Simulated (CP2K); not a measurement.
**B3LYP/6-31G(d) (spherical functions) run of GaBH3ClO (SMILES O[B](Cl)[GaH2])**

What is the energy change on altering one bond length of GaBH3ClO at B3LYP/6-31G* (spherical functions)? 

The results are computed with CP2K 2026.2.

2 further runs of the same task are left out: 2 that didn't finish.

**1. Starting point**

GaBH3ClO: 7 atoms, total charge 0, spin state singlet. As SMILES, `O[B](Cl)[GaH2]`. Geometry: relaxed at PBE0-D4/def2-TZVP. This is one conformer, not always the lowest.

Bond lengths: O1–B2 1.344 Å, B2–Cl3 1.789 Å, B2–Ga4 2.095 Å, O1–H5 0.965 Å, Ga4–H6 1.572 Å, Ga4–H7 1.572 Å. Angles: O1–B2–Cl3 118.4°, O1–B2–Ga4 123.4°, Cl3–B2–Ga4 118.3°, B2–O1–H5 114.1°, B2–Ga4–H6 121.3°, B2–Ga4–H7 121.3°, H6–Ga4–H7 117.4°.

**2. The energy at B3LYP/6-31G(d) (spherical functions)**

Input file gas.inp:

```
&GLOBAL
  PROJECT gas
  RUN_TYPE ENERGY
  PRINT_LEVEL MEDIUM
&END GLOBAL

&FORCE_EVAL
  METHOD QUICKSTEP
  &DFT
    BASIS_SET_FILE_NAME ./6_31gs.basis
    POTENTIAL_FILE_NAME POTENTIAL
    &QS
      METHOD GAPW
      EPS_DEFAULT 1.0E-10
    &END QS
    &MGRID
      CUTOFF 280
      REL_CUTOFF 50
      NGRIDS 4
    &END MGRID
    &POISSON
      PERIODIC NONE
      POISSON_SOLVER MULTIPOLE
    &END POISSON
    &SCF
      SCF_GUESS ATOMIC
      EPS_SCF 1.0E-07
      MAX_SCF 150
      ADDED_MOS 5
      &DIAGONALIZATION
        ALGORITHM STANDARD
      &END DIAGONALIZATION
      &MIXING
        METHOD DIRECT_P_MIXING
        ALPHA 0.4
      &END MIXING
    &END SCF
    &XC
      &XC_FUNCTIONAL
        &HYB_GGA_XC_B3LYP
        &END HYB_GGA_XC_B3LYP
      &END XC_FUNCTIONAL
      &HF
        FRACTION 0.2
        &SCREENING
          EPS_SCHWARZ 1.0E-10
        &END SCREENING
        &MEMORY
          MAX_MEMORY 1050
        &END MEMORY
      &END HF
    &END XC
    &PRINT
      &MOMENTS
        PERIODIC F
        REFERENCE COM
        MAX_MOMENT 1
      &END MOMENTS
      &MO ON
        ENERGIES T
        OCCUPATION_NUMBERS T
        NDIGITS 6
        &EACH
          QS_SCF 0
        &END EACH
        ADD_LAST NUMERIC
      &END MO
      &LOWDIN ON
      &END LOWDIN
      &HIRSHFELD OFF
      &END HIRSHFELD
    &END PRINT
  &END DFT
  &SUBSYS
    &CELL
      ABC 9.2 11.4 9.1
      PERIODIC NONE
    &END CELL
    &COORD
      O     -0.845500    -1.229100     0.927100
      B     -0.031900    -0.664900     0.017900
      Cl     0.899000    -1.736200    -1.070500
      Ga     0.202400     1.406200    -0.190800
      H     -0.850900    -2.194300     0.905900
      H     -0.691300     2.232500    -1.186100
      H      1.318000     2.185900     0.596500
    &END COORD
    &TOPOLOGY
      &CENTER_COORDINATES
      &END CENTER_COORDINATES
    &END TOPOLOGY
    &KIND O
      BASIS_SET 6-31Gs
      POTENTIAL ALL
      LEBEDEV_GRID 194
      RADIAL_GRID 100
    &END KIND
    &KIND B
      BASIS_SET 6-31Gs
      POTENTIAL ALL
      LEBEDEV_GRID 194
      RADIAL_GRID 100
    &END KIND
    &KIND Cl
      BASIS_SET 6-31Gs
      POTENTIAL ALL
      LEBEDEV_GRID 194
      RADIAL_GRID 100
    &END KIND
    &KIND Ga
      BASIS_SET 6-31Gs
      POTENTIAL ALL
      LEBEDEV_GRID 194
      RADIAL_GRID 100
    &END KIND
    &KIND H
      BASIS_SET 6-31Gs
      POTENTIAL ALL
      LEBEDEV_GRID 194
      RADIAL_GRID 100
    &END KIND
  &END SUBSYS
&END FORCE_EVAL
```

Command:

```console
$ OMP_NUM_THREADS=1 cp2k.psmp -i gas.inp -o gas.out
```

Standard output:

```text
CP2K| version string:                                       CP2K version 2026.2
[...]
 GLOBAL| Method name                                                        CP2K
[...]
 GLOBAL| Run type                                                         ENERGY
[...]
 DFT| Spin restricted Kohn-Sham (RKS) calculation                            RKS
 DFT| Multiplicity                                                             1
[...]
 DFT| Charge                                                                   0
[...]
 FUNCTIONAL| HYB_GGA_XC_B3LYP:
[...]
 QS| Method:                                                                GAPW
[...]
 QS| Density cutoff [a.u.]:                                                140.0
[...]
 QS| Relative density cutoff [a.u.]:                                        25.0
[...]
                             - Atoms:                                          7
[...]
                             - Spherical basis functions:                     84
[...]
 Number of electrons:                                                         64
[...]
     1 P_Mix/Diag. 0.40E+00    8.9     0.75063972     -2487.2389690364 -2.49E+03
[...]
    15 DIIS/Diag.  0.26E-07    1.4     0.00000001     -2486.7589731839  2.27E-12
  *** SCF run converged in    15 steps ***
[...]
  Overlap energy of the core charge distribution:               0.00000669933368
  Self energy of the core charge distribution:               -845.48752038080295
  Core Hamiltonian energy:                                  -1763.74333053397277
  Hartree energy:                                             188.38817587503414
  Exchange-correlation energy:                                -17.62700976385687
  Hartree-Fock Exchange energy:                               -22.83317282694525
[...]
                     Mulliken Population Analysis
 #  Atom  Element  Kind  Atomic population                           Net charge
       1     O        1          8.517982                             -0.517982
       2     B        2          4.579791                              0.420209
       3     Cl       3         17.181991                             -0.181991
       4     Ga       4         31.217669                             -0.217669
       5     H        5          0.580554                              0.419446
       6     H        5          0.961063                              0.038937
       7     H        5          0.960950                              0.039050
 # Total charge                             64.000000                 -0.000000
[...]
  Dipole moment [Debye]
    X= -0.7170199E+00 Y= -0.1276805E+01 Z=  0.7798728E+00  Total=      1.6590814
 ENERGY| Total FORCE_EVAL ( QS ) energy [hartree]          -2486.758973183946637
[...]
```

Run time: 30 s. Hardware: 1 thread of Arm Neoverse V2, shared host; peak memory 0.6 GiB.

**3. The distorted shape at the same level**

Input file molecule.xyz:

```xyz
7

O     -1.124769    -0.907711     1.253619
B     -0.311169    -0.343511     0.344419
Cl     0.899000    -1.736200    -1.070500
Ga    -0.076869     1.727589     0.135719
H     -1.130169    -1.872911     1.232419
H     -0.970569     2.553889    -0.859581
H      1.038731     2.507289     0.923019
```

Input file qs.inp:

```
&GLOBAL
  PROJECT qs
  RUN_TYPE ENERGY
  PRINT_LEVEL MEDIUM
&END GLOBAL

&FORCE_EVAL
  METHOD Quickstep
  &DFT
    BASIS_SET_FILE_NAME ./6_31gs.basis
    POTENTIAL_FILE_NAME POTENTIAL
    # Quickstep
    &QS
      METHOD GAPW
      EPS_DEFAULT 1.0E-10
    &END QS
    &MGRID
      CUTOFF 280
      REL_CUTOFF 50
      NGRIDS 4
    &END MGRID
    &POISSON
      PERIODIC NONE
      POISSON_SOLVER MULTIPOLE
    &END POISSON
    # self-consistent field
    &SCF
      SCF_GUESS ATOMIC
      EPS_SCF 1.0E-07
      MAX_SCF 100
      ADDED_MOS 10
      &DIAGONALIZATION
        ALGORITHM STANDARD
      &END DIAGONALIZATION
      &MIXING
        METHOD DIRECT_P_MIXING
        ALPHA 0.4
      &END MIXING
    &END SCF
    # functional
    &XC
      &XC_FUNCTIONAL
        &HYB_GGA_XC_B3LYP
        &END HYB_GGA_XC_B3LYP
      &END XC_FUNCTIONAL
      # exact exchange
      &HF
        FRACTION 0.2
        &SCREENING
          EPS_SCHWARZ 1.0E-10
        &END SCREENING
        &MEMORY
          MAX_MEMORY 1050
        &END MEMORY
      &END HF
    &END XC
    # extra output
    &PRINT
      &MOMENTS
        PERIODIC F
        REFERENCE COM
        MAX_MOMENT 1
      &END MOMENTS
      &MO ON
        ENERGIES T
        OCCUPATION_NUMBERS T
        NDIGITS 6
        &EACH
          QS_SCF 0
        &END EACH
        ADD_LAST NUMERIC
      &END MO
      &LOWDIN ON
      &END LOWDIN
      &HIRSHFELD OFF
      &END HIRSHFELD
    &END PRINT
  &END DFT
  &SUBSYS
    # box in angstrom
    &CELL
      ABC 9.2 11.4 9.3
      PERIODIC NONE
    &END CELL
    &TOPOLOGY
      COORD_FILE_NAME molecule.xyz
      COORD_FILE_FORMAT XYZ
      &CENTER_COORDINATES
      &END CENTER_COORDINATES
    &END TOPOLOGY
    &KIND O
      BASIS_SET 6-31Gs
      POTENTIAL ALL
      LEBEDEV_GRID 194
      RADIAL_GRID 100
    &END KIND
    &KIND B
      BASIS_SET 6-31Gs
      POTENTIAL ALL
      LEBEDEV_GRID 194
      RADIAL_GRID 100
    &END KIND
    &KIND Cl
      BASIS_SET 6-31Gs
      POTENTIAL ALL
      LEBEDEV_GRID 194
      RADIAL_GRID 100
    &END KIND
    &KIND Ga
      BASIS_SET 6-31Gs
      POTENTIAL ALL
      LEBEDEV_GRID 194
      RADIAL_GRID 100
    &END KIND
    &KIND H
      BASIS_SET 6-31Gs
      POTENTIAL ALL
      LEBEDEV_GRID 194
      RADIAL_GRID 100
    &END KIND
  &END SUBSYS
&END FORCE_EVAL
```

Command:

```console
$ OMP_NUM_THREADS=1 cp2k.psmp qs.inp > qs.out
```

Standard output:

```text
CP2K| version string:                                       CP2K version 2026.2
[...]
 GLOBAL| Method name                                                        CP2K
[...]
 GLOBAL| Run type                                                         ENERGY
[...]
 DFT| Spin restricted Kohn-Sham (RKS) calculation                            RKS
 DFT| Multiplicity                                                             1
[...]
 DFT| Charge                                                                   0
[...]
 FUNCTIONAL| HYB_GGA_XC_B3LYP:
[...]
 QS| Method:                                                                GAPW
[...]
 QS| Density cutoff [a.u.]:                                                140.0
[...]
 QS| Relative density cutoff [a.u.]:                                        25.0
[...]
                             - Atoms:                                          7
[...]
                             - Spherical basis functions:                     84
[...]
 Number of electrons:                                                         64
[...]
     1 P_Mix/Diag. 0.40E+00    8.7     0.75472035     -2486.9506066879 -2.49E+03
[...]
    15 DIIS/Diag.  0.73E-07    1.4     0.00000008     -2486.7189887352  4.09E-12
  *** SCF run converged in    15 steps ***
[...]
  Overlap energy of the core charge distribution:               0.00000632196601
  Self energy of the core charge distribution:               -845.48752038080295
  Core Hamiltonian energy:                                  -1764.03249890233519
  Hartree energy:                                             188.66867537728794
  Exchange-correlation energy:                                -17.54158115692417
  Hartree-Fock Exchange energy:                               -22.80826902709843
[...]
                     Mulliken Population Analysis
 #  Atom  Element  Kind  Atomic population                           Net charge
       1     O        1          8.497157                             -0.497157
       2     B        2          4.503031                              0.496969
       3     Cl       3         17.398221                             -0.398221
       4     Ga       4         31.166028                             -0.166028
       5     H        5          0.547151                              0.452849
       6     H        5          0.944151                              0.055849
       7     H        5          0.944260                              0.055740
 # Total charge                             64.000000                 -0.000000
[...]
  Dipole moment [Debye]
    X= -0.2242674E+01 Y=  0.8459969E+00 Z=  0.2573909E+01  Total=      3.5171447
 ENERGY| Total FORCE_EVAL ( QS ) energy [hartree]          -2486.718988735246057
[...]
```

Wall time 29 s (1 thread of Arm Neoverse V2, shared host); peak memory 0.6 GiB.

**4. Summary of results**

At B3LYP/6-31G* (spherical functions):

```
                                                          quantity           value
                                         first shape: total energy  -2486.75897 Eh
                                        first shape: dipole moment          1.66 D
                                          first shape: HOMO energy        -7.34 eV
                                          first shape: LUMO energy        -1.92 eV
                                        first shape: HOMO–LUMO gap         5.42 eV
                                     distorted shape: total energy  -2486.71899 Eh
                                    distorted shape: dipole moment          3.52 D
                                      distorted shape: HOMO energy        -7.60 eV
                                      distorted shape: LUMO energy        -2.58 eV
                                    distorted shape: HOMO–LUMO gap         5.02 eV
energy change with the B2–Cl3 bond stretched from 1.789 to 2.325 Å        1.088 eV
```

In words: With the B2–Cl3 bond stretched from 1.789 to 2.325 Å the energy rises by 1.09 eV (105 kJ/mol). The first shape isn't relaxed at this level, so the change isn't measured from a minimum.
